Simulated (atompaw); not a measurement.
**A PAW (atompaw) potential for Pd, from input to tests**

Do these settings give a usable potential? It is generated, then checked for scattering, ghosts and hardness.

Program: atompaw 4.2.0.5. Reference atom: LDA (PW92), scalar-relativistic, spherical and spin-unpolarised. All values are calculated.

## 1. The design

Typed settings, in words:

| Item | Value |
| --- | --- |
| element | palladium (Pd, Z = 46) |
| type | PAW |
| frozen core | [Kr] |
| valence charge | 10 |
| reference configuration | 4d8 5s0 5p0 (charge +2) |
| partial waves | 5s (bound, empty): rc 2.90 bohr; 5s channel at -1.1 Ry: rc 2.90 bohr; 5p (bound, empty): rc 2.90 bohr; 5p channel at -0.2 Ry: rc 2.90 bohr; 4d (bound): rc 2.90 bohr; 4d channel at -1.45 Ry: rc 1.75 bohr |
| local potential | bessel scheme, radius 2.25 bohr |
| core correction | smooth core density matched at 2.45 bohr |
| augmentation charge | besselshape compensation charge, radius 2.10 bohr; PAW radius 2.90 bohr; waves and projectors: custom rrkj gramschmidtortho |

The outer shells as boxes (Hund's rule for the drawing; the calculation is spin-unpolarised):

```
[Kr] core
4d [↑↓][↑↓][↑↓][↑ ][↑ ]
5s [  ]
5p [  ][  ][  ]
```

## 2. Generation

Pd.input reads:

```
Pd 46
LDA-PW scalarrelativistic loggrid 1500 logderivrange -4 5 226
5 5 4 0 0 0
5 0 0
5 1 0
4 2 8
0 0 0
c
c
c
c
v
c
c
c
v
c
v
2
2.90 2.10 2.25 2.45
y
-1.1
n
y
-0.2
n
y
-1.45
n
custom rrkj gramschmidtortho besselshape
bessel
2.90
2.90
2.90
2.90
2.90
1.75
PWSCFOUT
UPFDX 0.0125d0 UPFXMIN -7.d0 UPFZMESH 46.d0
END
```

The run is started by

```console
atompaw < Pd.input > Pd.log
```

The output, the file Pd (summary file):

```text
 Completed calculations for Pd (AE)

 Exchange-correlation type: LDA, Perdew-Wang correlation

 Radial integration grid is logarithmic 
 r0 =   1.8796965E-04 h =   8.6466038E-03   n =      1500 rmax =   8.0000000E+01

 Scalar relativistic calculation

 AEatom converged in  24 iterations
   nz     =  46.00
   delta  =       1.642423988673E-16

 All Electron Orbital energies:         
  n  l      occupancy      energy
  1  0      2.0000000E+00 -1.7758133E+03
  2  0      2.0000000E+00 -2.6094219E+02
  3  0      2.0000000E+00 -4.8544387E+01
  4  0      2.0000000E+00 -8.1253220E+00
  5  0      0.0000000E+00 -1.5124671E+00
  2  1      6.0000000E+00 -2.3429917E+02
  3  1      6.0000000E+00 -3.9787073E+01
  4  1      6.0000000E+00 -5.6028710E+00
  5  1      0.0000000E+00 -1.0447552E+00
  3  2      1.0000000E+01 -2.5833468E+01
  4  2      8.0000000E+00 -2.0269814E+00

 Total energy
   Total                    :   -10080.02642225763157

 ---
 Completed calculations for Pd (SC)

 Exchange-correlation type: LDA, Perdew-Wang correlation

 Radial integration grid is logarithmic 
 r0 =   1.8796965E-04 h =   8.6466038E-03   n =      1500 rmax =   8.0000000E+01

 Scalar relativistic calculation

 SCatom converged in   1 iterations
   nz     =  46.00
   delta  =       4.663803313832E-17

 Valence Electron Orbital energies:         
  n  l      occupancy      energy
   5  0      0.0000000E+00 -1.5124671E+00
   5  1      0.0000000E+00 -1.0447552E+00
   4  2      8.0000000E+00 -2.0269814E+00

 Total energy
   Total                    :   -10080.02642226545504
   Valence                  :     -318.85543336866044

 PAW parameters: 
       lmax =            2
         rc =    2.9162988331182209     
        irc =         1117
   rc_shape =    2.1177763543851991     
    rc_vloc =    2.2499277125785340     
    rc_core =    2.4531454196163973     
   Vloc: truncated form - Vps(r)=A.sin(qr)/r for r<rc
   Projector type: RRKJ pseudization + Gram-Schmidt ortho.
   Bessel compensation charge shape zeroed at   2.1178E+00

 Number of basis functions     6
 No.   n  nodes  l      Energy         Cp coeff         Occ
  1    5    4    0   -0.1512467E+01  0.1000000E+01  0.0000000E+00
  2  999    5    0   -0.1100000E+01  0.5239168E-02  0.0000000E+00
  3    5    3    1   -0.1044755E+01  0.1000000E+01  0.0000000E+00
  4  999    4    1   -0.2000000E+00  0.2649549E-01  0.0000000E+00
  5    4    1    2   -0.2026981E+01  0.1000000E+01  0.8000000E+01
  6  999    2    2   -0.1450000E+01  0.6535068E+00  0.0000000E+00

 Eigenvalues of overlap operator (in the basis of projectors):
    1        7.07864084E-02
    2        1.50694276E-01
    3        2.91436897E-01
    4        4.39800702E-01
    5        1.55958028E+00
    6        1.93208117E+01

 Orbital leakage outside PAW augmentation regions
   orb  is_core?  %out_of_sphere
   1 0    T           0.00
   2 0    T           0.00
   3 0    T           0.00
   4 0    T           0.01
   5 0    F          30.61
   2 1    T           0.00
   3 1    T           0.00
   4 1    T           0.04
   5 1    F          52.41
   3 2    T           0.00
   4 2    F           2.09

 Summary of PAW energies
   Total valence energy     :   -318.85544172961073
   Smooth energy            :     14.60183835650886
   One center               :   -333.45728008611957
   Smooth kinetic           :      6.16038320858480
   Vloc energy              :      0.60513218218424
   Smooth exch-corr         :     -1.47357399678081
   One-center xc            :   -275.07423477895878
```

It took 1.6 s on 1 thread, shared host.

All-electron and pseudo partial waves u(r) = r·R(r), from the program's wave files:

```csv
r (bohr),5p AE,5p PS
0.112,-0.0722,0.0037
0.223,0.1600,0.0145
0.335,0.1555,0.0324
0.446,-0.0013,0.0564
0.558,-0.1660,0.0865
0.669,-0.2705,0.1212
0.781,-0.3054,0.1603
0.892,-0.2820,0.2020
1.004,-0.2182,0.2461
1.115,-0.1315,0.2908
1.227,-0.0327,0.3359
1.338,0.0675,0.3797
1.450,0.1652,0.4221
1.562,0.2561,0.4620
1.673,0.3373,0.4985
1.785,0.4094,0.5318
1.896,0.4706,0.5609
2.008,0.5222,0.5863
2.119,0.5638,0.6073
2.231,0.5966,0.6243
2.342,0.6207,0.6371
2.454,0.6374,0.6460
2.565,0.6471,0.6509
2.677,0.6508,0.6520
2.788,0.6491,0.6493
2.900,0.6428,0.6428
```

## 3. Logarithmic derivatives

Taken from the files of the generation run. The phase is arctan(r·u′/u) with u = r·R, unwrapped, with energies in Ry. A pole is an energy at which the radial function vanishes at the test radius. The pseudo phase is shifted by a multiple of π to meet the all-electron one at the reference energy. Levels narrower than the energy grid can be missing from the poles. The last column is the largest difference on the grid between −1 and +1 Ry.

| channel | radius (bohr) | reference (Ry) | poles AE | poles PS | window around the reference with phases within 0.05 rad (Ry) | largest difference near zero (rad) |
| --- | --- | --- | --- | --- | --- | --- |
| s | 2.92 | -1.51 | -0.40 | -0.40, 2.41 | below 1.2 | 0.011 |
| p | 2.92 | -1.04 | 0.64 | 0.64, 4.69 | below 2.4 | 0.001 |
| d | 2.92 | -2.03 | -1.92, 2.59 | -1.92, 3.37 | below 0.0 | 0.131 |

Phases (rad) along the scan:

```csv
E (Ry),d AE,d PS,s AE,s PS
-4.00,1.367,1.368,1.329,1.328
-3.52,1.345,1.346,1.292,1.291
-3.04,1.311,1.312,1.230,1.230
-2.56,1.234,1.235,1.107,1.106
-2.08,-0.699,-0.699,0.726,0.726
-1.60,-1.772,-1.772,-0.690,-0.690
-1.12,-1.888,-1.888,-1.342,-1.342
-0.64,-2.037,-2.034,-1.520,-1.520
-0.16,-2.381,-2.356,-1.609,-1.610
0.32,-3.409,-3.278,-1.675,-1.677
0.80,-4.229,-4.138,-1.739,-1.750
1.28,-4.490,-4.429,-1.822,-1.873
1.76,-4.605,-4.554,-1.963,-2.505
2.24,-4.675,-4.623,-2.312,-4.588
2.72,-4.725,-4.669,-3.381,-4.850
3.20,-4.769,-4.702,-4.184,-5.081
3.68,-4.813,-4.729,-4.430,-5.747
4.16,-4.867,-4.753,-4.538,-7.106
4.64,-4.949,-4.774,-4.599,-7.515
```

## 4. Plane-wave convergence, by spherical Bessel functions

A separate test, outside the generator: the pseudo-atom's Hamiltonian at the reference potential is diagonalised in spherical Bessel functions j_l(qr) that vanish at 20 bohr, with q² up to the cutoff.

All-electron valence levels (Ry): 5s -1.5125, 5p -1.0448, 4d -2.0270. The lowest levels of each channel (Ry) by cutoff; the last column sums, over occupied levels, occupation times the distance from the level at 400 Ry. A positive value at high cutoff is not a bound level.

```csv
cutoff (Ry),s #1,p #1,d #1,f #1,Σ f·Δε (mRy)
8,-1.5125,-1.0446,-2.0116,-0.2797,123.4
10,-1.5125,-1.0447,-2.0239,-0.2798,24.9
12,-1.5125,-1.0448,-2.0266,-0.2798,3.2
18,-1.5125,-1.0448,-2.0269,-0.2798,0.7
21,-1.5125,-1.0448,-2.0269,-0.2798,0.3
25,-1.5125,-1.0448,-2.0270,-0.2798,0.2
400,-1.5125,-1.0448,-2.0270,-0.2798,0.0
```

The sum stays within 10 mRy from 12 Ry and within 1 mRy from 18 Ry. The sum leaves out empty levels, which can need more. Ghost test: no level below the all-electron spectrum of its channel (s, p, d, f tested).

## 5. Results

| quantity | value |
| --- | --- |
| cutoffs for 10 and 1 mRy, occupied levels | 12 Ry and 18 Ry |
| bound ghosts | none found |
| largest phase difference near zero energy, channels read | 0.131 rad |
| lowest eigenvalue of the overlap (Bessel basis) | 0.150 (d) |
| share of valence orbitals outside the PAW sphere | 5s 31 %, 5p 52 %, 4d 2 % |
| UPF file | written |

What this shows: It counts as soft on the atom at that tolerance, with 12 Ry needed at the looser tolerance. The Bessel-basis test finds no level below the valence levels. Near zero energy the largest phase difference among the channels read is 0.13 rad, in the d channel.
